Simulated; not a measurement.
# CH3FNaS: the cost of one run

Method: RKS PBE-D4/def2-SVP; program: unnamed code.

### Step 1. Starting geometry

6 atoms, charge 0, spin multiplicity 1.

Atoms are counted from 1 here; the program's logs count them from 0.

Bond lengths: F1–C2 1.376 Å, C2–S3 1.817 Å, C2–H4 1.110 Å, C2–H5 1.112 Å, S3–H6 1.362 Å. Angles: F1–C2–S3 113.8°, F1–C2–H4 108.9°, F1–C2–H5 109.7°, S3–C2–H4 110.0°, S3–C2–H5 104.9°, H4–C2–H5 109.3°, C2–S3–H6 96.1°.

As a file:

```
F     0.6699    0.1061   -1.3909
C    -0.0085   -0.3933   -0.3023
S    -0.8110    0.8831    0.7116
H     0.6947   -0.9853    0.3200
H    -0.8379   -1.0492   -0.6455
H     0.3348    1.3745    1.2609
```

This geometry comes from a loose relaxation at PBE in a small basis, which is not shown.

### Step 3. Plan of the scan

The probe is moved over the molecule's main plane (x and y are the axes of that plane, centred on the molecule).

- x of the probe's Na atom: 11 values from −4.65 to 4.65 Å
- y of the probe's Na atom: 11 values from −4.65 to 4.65 Å

Nothing else is relaxed (molecule and probe rigid). Energies count from molecule and probe far apart, each relaxed in its own basis (no counterpoise correction). Points are written as (first, second).

The probe Na+ moves over a plane: the molecule's main plane. The molecule is turned into the frame of its main axes, as the inputs below show.

(The set-up runs are not shown.)

### Step 4. Point (−0.93 Å, −2.79 Å)

input.yaml

```yaml
crystal:
  periodic: [false, false, false]
  atoms:
    - { symbol: F, position_ang: [-1.241027, -0.342783, 0.0] }
    - { symbol: C, position_ang: [-0.201401, 0.559573, 1.0e-06] }
    - { symbol: S, position_ang: [1.442428, -0.21679, -1.0e-06] }
    - { symbol: H, position_ang: [-0.30663, 1.230985, 0.878404] }
    - { symbol: H, position_ang: [-0.232154, 1.166094, -0.931365] }
    - { symbol: H, position_ang: [1.409331, -0.630799, 1.297991] }
    - { symbol: Na, position_ang: [-0.93, -2.79, 0.0] }
total_charge: 1
basis:
  gaussian: { orbitals: def2-SVP }
hamiltonian:
  xc: pbe
  dispersion: d4
output:
  forces: true
```

Command:

```console
$ dft run input.yaml --threads 1 --pin off --max-ram 2560MiB --backend cpu --events-out ev --progress --plain --runs-dir out
```

What time and memory should one allow on 1 thread of Intel Xeon at 2.50GHz (Skylake/Cascade Lake), shared host?

About 5.4 s, with a peak of 0.12 GiB.
